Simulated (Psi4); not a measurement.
**CH5Sb (SbH2Me) at TPSS/def2-TZVPPD (density fitting, core potential, sweep point 5)**

Aim: the vertical ionisation energy of CH5Sb (SbH2Me) at TPSS/def2-TZVPPD (density fitting, core potential, sweep point 5), from 2 runs. 

The calculation is run with Psi4 1.11.

### Step 1. The structure to begin with

The species is CH5Sb (7 atoms), meant as a singlet with charge 0. SMILES: `[H][Sb]([H])[CH3]`. Geometry: a GFN2-xTB relaxation, a rough one for these elements and not checked as a minimum.

Bond lengths: Sb1–C4 2.158 Å, Sb1–H2 1.697 Å, Sb1–H3 1.697 Å, C4–H5 1.084 Å, C4–H6 1.084 Å, C4–H7 1.084 Å. Angles: Sb1–C4–H5 109.6°, Sb1–C4–H6 110.3°, Sb1–C4–H7 109.6°, H2–Sb1–C4 92.2°, H3–Sb1–C4 92.2°, H5–C4–H6 109.3°, H5–C4–H7 108.7°, H6–C4–H7 109.3°, H2–Sb1–H3 88.5°.

### Step 2. A single-point energy at TPSS/def2-TZVPPD (density fitting, core potential, sweep point 5)

Contents of input.inp:

```
memory 1600 mb

molecule {
  0 1
  Sb     0.481680     0.855550     1.018360
  H      1.866950     0.859560     0.037930
  H     -0.182310     2.048230     0.009780
  C     -0.424670    -0.735470    -0.124450
  H      0.063880    -1.674370     0.109640
  H     -0.331280    -0.537570    -1.185660
  H     -1.474250    -0.815930     0.134400
  symmetry c1
}

set basis def2-TZVPPD
set puream true
set scf_type df
set dft_radial_points 99
set dft_spherical_points 590

result, w = energy('tpss', return_wfn=True)
```

Run with:

```console
$ psi4 input.inp input.out -n 1
```

input.out:

```text
[...]
    !!!  WARNING: ECP capability is in beta. Please check occupations closely.  !!!
[...]
  Running in c1 symmetry.
[...]
  Nuclear repulsion =   74.751963545535205
[...]
  Multiplicity = 1
[...]
  Nalpha       = 17
  Nbeta        = 17
[...]
    Number of basis functions: 178
[...]
   @DF-RKS iter   1:  -280.62779277249399   -9.49448e-01   6.57803e-03 ADIIS/DIIS
[...]
   @DF-RKS iter   9:  -281.28381792441377   -1.88415e-07   7.16583e-07 DIIS
[...]
    Orbital Energies [Eh]
    ---------------------
    Doubly Occupied:
       1A     -9.985102     2A     -5.520145     3A     -3.780085
       4A     -3.779780     5A     -3.774560     6A     -1.200491
       7A     -1.200119     8A     -1.196077     9A     -1.195801
      10A     -1.193368    11A     -0.650691    12A     -0.506952
      13A     -0.375826    14A     -0.373984    15A     -0.297280
      16A     -0.285147    17A     -0.228858
[...]
  @DF-RKS Final Energy:  -281.28381792441377
   => Energetics <=
    Nuclear Repulsion Energy =             74.7519635455352045
    One-Electron Energy =                -622.8649825226409575
    Two-Electron Energy =                 293.4098349969506216
    DFT Exchange-Correlation Energy =     -26.5806339442586221
    Empirical Dispersion Energy =           0.0000000000000000
    VV10 Nonlocal Energy =                  0.0000000000000000
    Total Energy =                       -281.2838179244137677
[...]
 Multipole Moments:
 ------------------------------------------------------------------------------------
     Multipole            Electronic (a.u.)      Nuclear  (a.u.)        Total (a.u.)
 ------------------------------------------------------------------------------------
 L = 1.  Multiply by 2.5417464519 to convert [e a0] to [Debye]
 Dipole X            :          8.5687181           -8.7122646           -0.1435465
 Dipole Y            :         15.1456319          -15.3930765           -0.2474446
 Dipole Z            :         15.0613094          -15.0715766           -0.0102672
 Magnitude           :                                                    0.2862513
[...]
```

Run time: 42 s. Hardware: 1 thread of Intel Xeon 6975P-C (Granite Rapids), shared host; peak memory 1.2 GiB.

### Step 3. The doublet cation, same level

Contents of calc.inp:

```
memory 1600 MB

molecule molecule1 {
  1 2
  Sb     0.481680     0.855550     1.018360
  H      1.866950     0.859560     0.037930
  H     -0.182310     2.048230     0.009780
  C     -0.424670    -0.735470    -0.124450
  H      0.063880    -1.674370     0.109640
  H     -0.331280    -0.537570    -1.185660
  H     -1.474250    -0.815930     0.134400
  units angstrom
  symmetry c1
}

set basis def2-TZVPPD
set reference uks
set puream true
set scf_type df
set dft_radial_points 99
set dft_spherical_points 590
set maxiter 150

e, wfn = energy('tpss', return_wfn=True)
print_variables()
```

Run with:

```console
$ psi4 calc.inp calc.out -n 1
```

calc.out:

```text
[...]
    !!!  WARNING: ECP capability is in beta. Please check occupations closely.  !!!
[...]
  Running in c1 symmetry.
[...]
  Nuclear repulsion =   74.751963545535205
[...]
  Multiplicity = 2
[...]
  Nalpha       = 17
  Nbeta        = 16
[...]
    Number of basis functions: 178
[...]
   @DF-UKS iter   1:  -280.46581676738708   -7.87472e-01   5.82900e-03 DIIS/ADIIS
[...]
   @DF-UKS iter  11:  -280.94267359238347   -2.63719e-08   1.61180e-07 DIIS
[...]
   @S^2 Observed:                7.525497981E-01
[...]
    Orbital Energies [Eh]
    ---------------------
    Alpha Occupied:
       1A    -10.218158     2A     -5.802784     3A     -4.064394
       4A     -4.059198     5A     -4.058744     6A     -1.483145
       7A     -1.482005     8A     -1.481633     9A     -1.477002
      10A     -1.476070    11A     -0.880908    12A     -0.763087
      13A     -0.596872    14A     -0.591649    15A     -0.536206
      16A     -0.526451    17A     -0.500820
    Alpha Virtual:
      18A     -0.261294    19A     -0.254455    20A     -0.190023
      21A     -0.134641    22A     -0.130446    23A     -0.107321
      24A     -0.105728    25A     -0.097470    26A     -0.095598
[...]
  @DF-UKS Final Energy:  -280.94267359238347
   => Energetics <=
    Nuclear Repulsion Energy =             74.7519635455352045
    One-Electron Energy =                -614.0486515659551969
    Two-Electron Energy =                 284.6572081817699882
    DFT Exchange-Correlation Energy =     -26.3031937537334848
    Empirical Dispersion Energy =           0.0000000000000000
    VV10 Nonlocal Energy =                  0.0000000000000000
    Total Energy =                       -280.9426735923834713
[...]
 Multipole Moments:
 ------------------------------------------------------------------------------------
     Multipole            Electronic (a.u.)      Nuclear  (a.u.)        Total (a.u.)
 ------------------------------------------------------------------------------------
 L = 1.  Multiply by 2.5417464519 to convert [e a0] to [Debye]
 Dipole X            :          8.4776037           -8.7122646           -0.2346609
 Dipole Y            :         14.9837315          -15.3930765           -0.4093449
 Dipole Z            :         14.8462760          -15.0715766           -0.2253005
 Magnitude           :                                                    0.5228664
[...]
```

Run time: 81 s. Hardware: 1 thread of Intel Xeon 6975P-C (Granite Rapids), shared host; peak memory 1.2 GiB.

### Step 4. Summary of results

At TPSS/def2-TZVPPD (density fitting, core potential, sweep point 5):

| quantity | value |
| --- | --- |
| singlet CH5Sb: total energy | -281.28382 Eh |
| singlet CH5Sb: dipole moment | 0.73 D |
| singlet CH5Sb: HOMO energy | -6.23 eV |
| singlet CH5Sb: LUMO energy | -0.98 eV |
| singlet CH5Sb: HOMO–LUMO gap | 5.24 eV |
| doublet cation: total energy | -280.94267 Eh |
| doublet cation: HOMO energy (highest over α and β) | -13.63 eV |
| doublet cation: LUMO energy (lowest over α and β) | -12.32 eV |
| doublet cation: ⟨S²⟩ | 0.753 |
| vertical ionisation energy (to the doublet cation) | 9.283 eV |

What this shows: Removing an electron at fixed nuclei costs 9.28 eV (214 kcal/mol). −ε(HOMO) before ionisation, 6.23 eV, is 3.06 eV below this ionisation energy.
